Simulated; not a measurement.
**CCl₂FI: an energy map over bond length C2–Cl3 and bond length C2–I5**

A grid of calculations on CCl2FI, SMILES FC(Cl)(Cl)I, to see where the energy is lowest and how it rises around there.

The runs use an electronic-structure code; RKS PBE-D4/def2-SVP.

## (1) The system as given

SMILES `FC(Cl)(Cl)I`, 5 atoms, charge 0, spin multiplicity 1.

Atoms are counted from 1 here; the program's logs count them from 0.

Bond lengths: F1–C2 1.339 Å, C2–Cl3 1.779 Å, C2–Cl4 1.779 Å, C2–I5 2.219 Å. Angles: F1–C2–Cl3 109.2°, F1–C2–Cl4 109.2°, F1–C2–I5 107.6°, Cl3–C2–Cl4 110.6°, Cl3–C2–I5 110.1°, Cl4–C2–I5 110.1°.

Geometry (Å):

```xyz
5
CCl2FI
F     0.0274    0.3052    1.3973
C    -0.0420   -0.0562    0.1102
Cl    0.5553   -1.7234   -0.0616
Cl   -1.7300    0.0630   -0.4399
I     1.2391    1.3379   -1.0475
```

This geometry comes from a loose relaxation at PBE in a small basis, which is not shown.

## (2) The minimum at this level

input.yaml reads:

```yaml
crystal:
  periodic: [false, false, false]
  atoms:
    - { symbol: F, position_ang: [0.027353, 0.305165, 1.397327] }
    - { symbol: C, position_ang: [-0.041958, -0.056221, 0.110194] }
    - { symbol: Cl, position_ang: [0.555327, -1.723393, -0.061594] }
    - { symbol: Cl, position_ang: [-1.729959, 0.062964, -0.439871] }
    - { symbol: I, position_ang: [1.239136, 1.337885, -1.047456] }
basis:
  gaussian: { orbitals: def2-SVP }
hamiltonian:
  xc: pbe
  dispersion: d4
output:
  forces: true
relax:
  f_tol: 0.003
  max_steps: 120
```

The run is started by

```bash
$ dft run input.yaml --threads 1 --pin off --max-ram 2560MiB --backend cpu --events-out ev --progress --plain --runs-dir out
```

Standard output, cut to the lines that bear on the results:

```text
Warning: RAYON_NUM_THREADS=1 ignored (pool sized by the plan → 1); use --threads N
[...]
Functional definition: PBE
[...]
1012 factors; their error is unknown
[...]
mean field -36874.24166030 eV, -1355.1033867573 hartree, gradient 3.0e-5 eV, S^2 0.000000; 0 other end points of the search recorded, 0 dependent functions left out
[...]
reference -36874.24168458 eV, -1355.1033876494 hartree; 37, 37 occupied and 53, 53 virtual orbitals, 1012 factors
relax step   1: F+E_penalty+E_count = -36874.44503630 eV  Δ(F+E_penalty+E_count) = +0.000e0 eV  max|allowed force component| = 7.480e-3 eV/Å  Δτ_max = 0.0000 Å  (25 SCF iters, accepted)
[...]
relax step   2: F+E_penalty+E_count = -36874.44503699 eV  Δ(F+E_penalty+E_count) = -6.919e-7 eV  max|allowed force component| = 3.482e-3 eV/Å  Δτ_max = 0.0006 Å  (20 SCF iters, accepted)
[...]
relax step   3: F+E_penalty+E_count = -36874.44503924 eV  Δ(F+E_penalty+E_count) = -2.248e-6 eV  max|allowed force component| = 6.575e-4 eV/Å  Δτ_max = 0.0003 Å  (19 SCF iters, accepted)
1012 factors; their error is unknown
[...]
mean field -36874.24166698 eV, -1355.1033870028 hartree, gradient 1.9e-5 eV, S^2 0.000000; 1 other end points of the search recorded, 0 dependent functions left out
[...]
reference -36874.24169126 eV, -1355.1033878950 hartree; 37, 37 occupied and 53, 53 virtual orbitals, 1012 factors
Total energy: -36874.44506351 eV, -1355.1108616876 hartree
Atom 0 at     0.027506     0.305319     1.397242 Å, force    -0.000126    -0.000029     0.000658 eV/Å
Atom 1 at    -0.042286    -0.056482     0.110275 Å, force    -0.000275    -0.000325    -0.000091 eV/Å
Atom 2 at     0.555511    -1.723414    -0.061626 Å, force     0.000055     0.000110    -0.000063 eV/Å
Atom 3 at    -1.730066     0.063062    -0.439901 Å, force     0.000181     0.000088    -0.000059 eV/Å
Atom 4 at     1.239234     1.337915    -1.047390 Å, force     0.000165     0.000156    -0.000444 eV/Å
Dipole moment:     0.005226    -0.006339    -0.061494 e Å
```

It took 11 s on 1 thread of Arm Neoverse V1, shared host; peak memory 0.13 GiB.

Step by step:

| step | energy from step 1 (eV) | largest force component (eV/Å) |
| --- | --- | --- |
| 1 | 0.0000 | 0.0075 |
| 2 | 0.0000 | 0.0035 |
| 3 | 0.0000 | 0.0007 |

Distances of close pairs at the start and the end, largest changes first:

| bond | before (Å) | after (Å) | change (Å) |
| --- | --- | --- | --- |
| C2–I5 | 2.219 | 2.220 | +0.000 |
| C2–Cl4 | 1.779 | 1.779 | -0.000 |
| C2–Cl3 | 1.779 | 1.779 | -0.000 |
| F1–C2 | 1.339 | 1.339 | -0.000 |

## (3) The grid

- bond length C2–Cl3: 15 values from 1.530 to 2.491 Å
- bond length C2–I5: 15 values from 1.820 to 3.329 Å

Nothing else is relaxed (all other coordinates rigid). Energies count from the relaxed molecule at the same level.

Of the runs on the grid, 3 are shown in the steps below; the others differ only in the two coordinates.

## (4) The run at bond length C2–Cl3 = 2.011 Å, bond length C2–I5 = 1.928 Å

input.yaml reads:

```yaml
crystal:
  periodic: [false, false, false]
  atoms:
    - { symbol: F, position_ang: [0.027506, 0.305319, 1.397242] }
    - { symbol: C, position_ang: [-0.042286, -0.056482, 0.110275] }
    - { symbol: Cl, position_ang: [0.633391, -1.940581, -0.084021] }
    - { symbol: Cl, position_ang: [-1.730066, 0.063062, -0.439901] }
    - { symbol: I, position_ang: [1.070852, 1.154702, -0.895281] }
basis:
  gaussian: { orbitals: def2-SVP }
hamiltonian:
  xc: pbe
  dispersion: d4
output:
  forces: true
```

The run is started by

```bash
$ dft run input.yaml --threads 1 --pin off --max-ram 2560MiB --backend cpu --events-out ev --progress --plain --runs-dir out
```

Standard output, cut to the lines that bear on the results:

```text
Warning: RAYON_NUM_THREADS=1 ignored (pool sized by the plan → 1); use --threads N
[...]
[... 1 set-up line as earlier in the session ...]
[...]
1012 factors; their error is unknown
[...]
mean field -36873.34628997 eV, -1355.0704825047 hartree, gradient 5.5e-5 eV, S^2 0.000000; 0 other end points of the search recorded, 0 dependent functions left out
[...]
reference -36873.34631401 eV, -1355.0704833881 hartree; 37, 37 occupied and 53, 53 virtual orbitals, 1012 factors
Total energy: -36873.55333643 eV, -1355.0780913216 hartree
Atom 0 at     0.027506     0.305319     1.397242 Å, force    -0.254147    -0.820189     0.576019 eV/Å
Atom 1 at    -0.042286    -0.056482     0.110275 Å, force    -1.944925    -3.206922     1.808897 eV/Å
Atom 2 at     0.633391    -1.940581    -0.084021 Å, force    -0.831884     1.603763     0.383530 eV/Å
Atom 3 at    -1.730066     0.063062    -0.439901 Å, force    -0.312864    -0.629821     0.204717 eV/Å
Atom 4 at     1.070852     1.154702    -0.895281 Å, force     3.343820     3.053169    -2.973163 eV/Å
Dipole moment:     0.031507     0.290873    -0.133754 e Å
```

Run time: 2.6 s. Hardware: 1 thread of Arm Neoverse V1, shared host; peak memory 0.12 GiB.

That is 0.89 eV from the zero.

## (5) Grid point bond length C2–Cl3 = 1.873 Å, bond length C2–I5 = 1.820 Å

input.yaml reads:

```yaml
crystal:
  periodic: [false, false, false]
  atoms:
    - { symbol: F, position_ang: [0.027506, 0.305319, 1.397242] }
    - { symbol: C, position_ang: [-0.042286, -0.056482, 0.110275] }
    - { symbol: Cl, position_ang: [0.587025, -1.811289, -0.070688] }
    - { symbol: Cl, position_ang: [-1.730066, 0.063062, -0.439901] }
    - { symbol: I, position_ang: [1.008498, 1.086855, -0.838953] }
basis:
  gaussian: { orbitals: def2-SVP }
hamiltonian:
  xc: pbe
  dispersion: d4
output:
  forces: true
```

The run is started by

```bash
$ dft run input.yaml --threads 1 --pin off --max-ram 2560MiB --backend cpu --events-out ev --progress --plain --runs-dir out
```

Standard output, cut to the lines that bear on the results:

```text
Warning: RAYON_NUM_THREADS=1 ignored (pool sized by the plan → 1); use --threads N
[...]
[... 1 set-up line as earlier in the session ...]
[...]
1012 factors; their error is unknown
[...]
mean field -36872.66952816 eV, -1355.0456119666 hartree, gradient 5.9e-5 eV, S^2 0.000000; 0 other end points of the search recorded, 0 dependent functions left out
[...]
reference -36872.66955178 eV, -1355.0456128349 hartree; 37, 37 occupied and 53, 53 virtual orbitals, 1012 factors
Total energy: -36872.88089624 eV, -1355.0533796004 hartree
Atom 0 at     0.027506     0.305319     1.397242 Å, force    -0.504747    -0.630558     1.447129 eV/Å
Atom 1 at    -0.042286    -0.056482     0.110275 Å, force    -4.115230    -5.336590     3.573737 eV/Å
Atom 2 at     0.587025    -1.811289    -0.070688 Å, force    -0.563528     0.174458     0.401248 eV/Å
Atom 3 at    -1.730066     0.063062    -0.439901 Å, force    -0.987367    -0.580950     0.189147 eV/Å
Atom 4 at     1.008498     1.086855    -0.838953 Å, force     6.170872     6.373641    -5.611260 eV/Å
Dipole moment:     0.080137     0.185117    -0.136323 e Å
```

Wall time 2.7 s (1 thread of Arm Neoverse V1, shared host); peak memory 0.12 GiB.

Energy on the map's scale: 1.56 eV.

## (6) Point bond length C2–Cl3 = 1.805 Å, bond length C2–I5 = 2.251 Å

input.yaml reads:

```yaml
crystal:
  periodic: [false, false, false]
  atoms:
    - { symbol: F, position_ang: [0.027506, 0.305319, 1.397242] }
    - { symbol: C, position_ang: [-0.042286, -0.056482, 0.110275] }
    - { symbol: Cl, position_ang: [0.564177, -1.74758, -0.064118] }
    - { symbol: Cl, position_ang: [-1.730066, 0.063062, -0.439901] }
    - { symbol: I, position_ang: [1.257337, 1.357612, -1.063743] }
basis:
  gaussian: { orbitals: def2-SVP }
hamiltonian:
  xc: pbe
  dispersion: d4
output:
  forces: true
```

The run is started by

```bash
$ dft run input.yaml --threads 1 --pin off --max-ram 2560MiB --backend cpu --events-out ev --progress --plain --runs-dir out
```

Standard output, cut to the lines that bear on the results:

```text
Warning: RAYON_NUM_THREADS=1 ignored (pool sized by the plan → 1); use --threads N
[...]
[... 1 set-up line as earlier in the session ...]
[...]
1012 factors; their error is unknown
[...]
mean field -36874.23092722 eV, -1355.1029923238 hartree, gradient 1.7e-5 eV, S^2 0.000000; 0 other end points of the search recorded, 0 dependent functions left out
[...]
reference -36874.23095163 eV, -1355.1029932209 hartree; 37, 37 occupied and 53, 53 virtual orbitals, 1012 factors
Total energy: -36874.43296521 eV, -1355.1104170832 hartree
Atom 0 at     0.027506     0.305319     1.397242 Å, force     0.043995    -0.059745    -0.163138 eV/Å
Atom 1 at    -0.042286    -0.056482     0.110275 Å, force     0.153314    -0.153646    -0.056241 eV/Å
Atom 2 at     0.564177    -1.747580    -0.064118 Å, force    -0.141343     0.471511     0.035750 eV/Å
Atom 3 at    -1.730066     0.063062    -0.439901 Å, force     0.130045    -0.020462     0.006977 eV/Å
Atom 4 at     1.257337     1.357612    -1.063743 Å, force    -0.186011    -0.237659     0.176652 eV/Å
Dipole moment:    -0.011008     0.003704    -0.055232 e Å
```

It took 2.9 s on 1 thread of Arm Neoverse V1, shared host; peak memory 0.12 GiB.

On the map this point reads 0.012 eV.

## (7) All points together

225 points were computed. Energies in eV, from the relaxed molecule at the same level:

| bond length C2–I5 (Å) ↓, bond length C2–Cl3 (Å) → | 1.530 | 1.599 | 1.667 | 1.736 | 1.805 | 1.873 | 1.942 | 2.011 | 2.079 | 2.148 | 2.216 | 2.285 | 2.354 | 2.422 | 2.491 |
| --- | --- | --- | --- | --- | --- | --- | --- | --- | --- | --- | --- | --- | --- | --- | --- |
| 3.329 | 2.37 | 1.95 | 1.75 | 1.70 | 1.74 | 1.85 | 2.00 | 2.18 | 2.37 | 2.57 | 2.76 | 2.96 | 3.14 | 3.32 | 3.49 |
| 3.222 | 2.21 | 1.80 | 1.60 | 1.54 | 1.58 | 1.69 | 1.84 | 2.02 | 2.21 | 2.41 | 2.61 | 2.80 | 2.99 | 3.17 | 3.35 |
| 3.114 | 2.05 | 1.63 | 1.43 | 1.37 | 1.41 | 1.52 | 1.67 | 1.85 | 2.04 | 2.24 | 2.44 | 2.63 | 2.83 | 3.01 | 3.18 |
| 3.006 | 1.88 | 1.46 | 1.25 | 1.19 | 1.23 | 1.33 | 1.48 | 1.66 | 1.85 | 2.05 | 2.25 | 2.45 | 2.64 | 2.82 | 3.00 |
| 2.898 | 1.69 | 1.27 | 1.06 | 0.99 | 1.03 | 1.13 | 1.28 | 1.46 | 1.65 | 1.85 | 2.05 | 2.25 | 2.44 | 2.63 | 2.81 |
| 2.790 | 1.51 | 1.08 | 0.86 | 0.79 | 0.83 | 0.93 | 1.07 | 1.25 | 1.44 | 1.64 | 1.84 | 2.04 | 2.23 | 2.42 | 2.60 |
| 2.683 | 1.33 | 0.89 | 0.67 | 0.59 | 0.62 | 0.72 | 0.86 | 1.04 | 1.22 | 1.42 | 1.62 | 1.82 | 2.01 | 2.20 | 2.38 |
| 2.575 | 1.16 | 0.71 | 0.48 | 0.40 | 0.42 | 0.51 | 0.65 | 0.82 | 1.01 | 1.20 | 1.40 | 1.60 | 1.79 | 1.98 | 2.16 |
| 2.467 | 1.02 | 0.56 | 0.32 | 0.23 | 0.24 | 0.32 | 0.46 | 0.62 | 0.80 | 0.99 | 1.19 | 1.38 | 1.58 | 1.76 | 1.94 |
| 2.359 | 0.92 | 0.45 | 0.19 | 0.09 | 0.09 | 0.17 | 0.30 | 0.45 | 0.63 | 0.82 | 1.01 | 1.20 | 1.39 | 1.57 | 1.75 |
| 2.251 | 0.90 | 0.41 | 0.14 | 0.02 | 0.01 | 0.08 | 0.19 | 0.34 | 0.51 | 0.69 | 0.88 | 1.06 | 1.25 | 1.43 | 1.61 |
| 2.144 | 1.00 | 0.48 | 0.19 | 0.06 | 0.04 | 0.09 | 0.19 | 0.33 | 0.49 | 0.66 | 0.84 | 1.02 | 1.21 | 1.38 | 1.56 |
| 2.036 | 1.27 | 0.73 | 0.42 | 0.27 | 0.23 | 0.26 | 0.36 | 0.48 | 0.63 | 0.79 | 0.96 | 1.14 | 1.32 | 1.49 | 1.66 |
| 1.928 | 1.84 | 1.27 | 0.93 | 0.75 | 0.69 | 0.71 | 0.78 | 0.89 | 1.03 | 1.18 | 1.34 | 1.50 | 1.67 | 1.84 | 2.00 |
| 1.820 | 2.84 | 2.23 | 1.86 | 1.66 | 1.57 | 1.56 | 1.62 | 1.71 | 1.83 | 1.96 | 2.11 | 2.26 | 2.42 | 2.58 | 2.74 |

The largest force on an atom (eV/Å) at each point:

```csv
"bond length C2–I5 (Å) ↓, bond length C2–Cl3 (Å) →",1.530,1.599,1.667,1.736,1.805,1.873,1.942,2.011,2.079,2.148,2.216,2.285,2.354,2.422,2.491
3.329,8.0,4.4,2.0,1.4,1.6,2.0,2.5,2.7,2.9,2.9,2.8,2.8,2.7,2.5,2.4
3.222,8.0,4.4,2.0,1.5,1.5,2.0,2.5,2.7,2.9,2.9,2.9,2.8,2.7,2.6,2.4
3.114,8.1,4.5,2.0,1.6,1.7,2.0,2.5,2.7,2.9,2.9,2.9,2.8,2.7,2.6,2.5
3.006,8.1,4.5,2.0,1.7,1.8,2.0,2.5,2.7,2.9,2.9,2.9,2.8,2.7,2.6,2.5
2.898,8.2,4.5,2.1,1.8,1.9,1.9,2.4,2.7,2.9,2.9,2.9,2.9,2.8,2.6,2.5
2.790,8.3,4.6,2.1,1.9,1.9,1.9,2.4,2.7,2.9,2.9,2.9,2.9,2.8,2.7,2.5
2.683,8.4,4.7,2.2,1.8,1.9,1.9,2.4,2.7,2.8,2.9,2.9,2.9,2.8,2.7,2.6
2.575,8.5,4.8,2.2,1.7,1.8,1.8,2.3,2.6,2.8,2.9,2.9,2.9,2.8,2.7,2.6
2.467,8.7,4.9,2.4,1.5,1.5,1.7,2.2,2.5,2.7,2.8,2.9,2.8,2.8,2.7,2.6
2.359,8.9,5.1,2.5,1.0,1.1,1.5,2.1,2.5,2.7,2.8,2.8,2.8,2.7,2.7,2.6
2.251,9.2,5.4,2.7,0.8,0.5,1.4,2.0,2.3,2.6,2.7,2.7,2.7,2.7,2.6,2.5
2.144,9.5,5.7,3.0,1.1,0.9,1.2,1.8,2.2,2.4,2.6,2.6,2.7,2.6,2.6,2.5
2.036,9.9,6.0,3.3,3.0,2.8,2.7,2.5,2.4,2.3,2.4,2.5,2.6,2.6,2.5,2.4
1.928,10.3,6.7,6.4,6.1,5.9,5.7,5.6,5.4,5.3,5.2,5.1,5.0,4.9,4.9,4.8
1.820,11.9,11.6,11.3,11.0,10.7,10.5,10.3,10.1,9.9,9.8,9.7,9.6,9.5,9.4,9.3
```

## (8) Outcome

```
                       quantity                                                                                                                                                           value
                   lowest point                                                                                             bond length C2–Cl3 = 1.805 Å, bond length C2–I5 = 2.251 Å, 0.012 eV
         highest computed point                                                                             bond length C2–Cl3 = 2.491 Å, bond length C2–I5 = 3.329 Å, 3.48 eV above the lowest
largest force on an atom (eV/Å)  0.5 at bond length C2–Cl3 = 1.805 Å, bond length C2–I5 = 2.251 Å to 11.9 at bond length C2–Cl3 = 1.530 Å, bond length C2–I5 = 1.820 Å; 0.5 at the lowest point
        time for the whole task                                                                                                                                 15 min on 1 thread, shared host
```

What this shows: The lowest computed point is at bond length C2–Cl3 = 1.805 Å, bond length C2–I5 = 2.251 Å, 0.012 eV from the relaxed molecule at the same level. No other kind of well shows on this grid. The highest computed point, bond length C2–Cl3 = 2.491 Å, bond length C2–I5 = 3.329 Å, lies 3.48 eV above the lowest. Round the minimum the valley is somewhat tilted: raising bond length C2–Cl3 shifts the best value of bond length C2–I5 downwards (coupling k₁₂/√(k₁₁k₂₂) about 0.1).
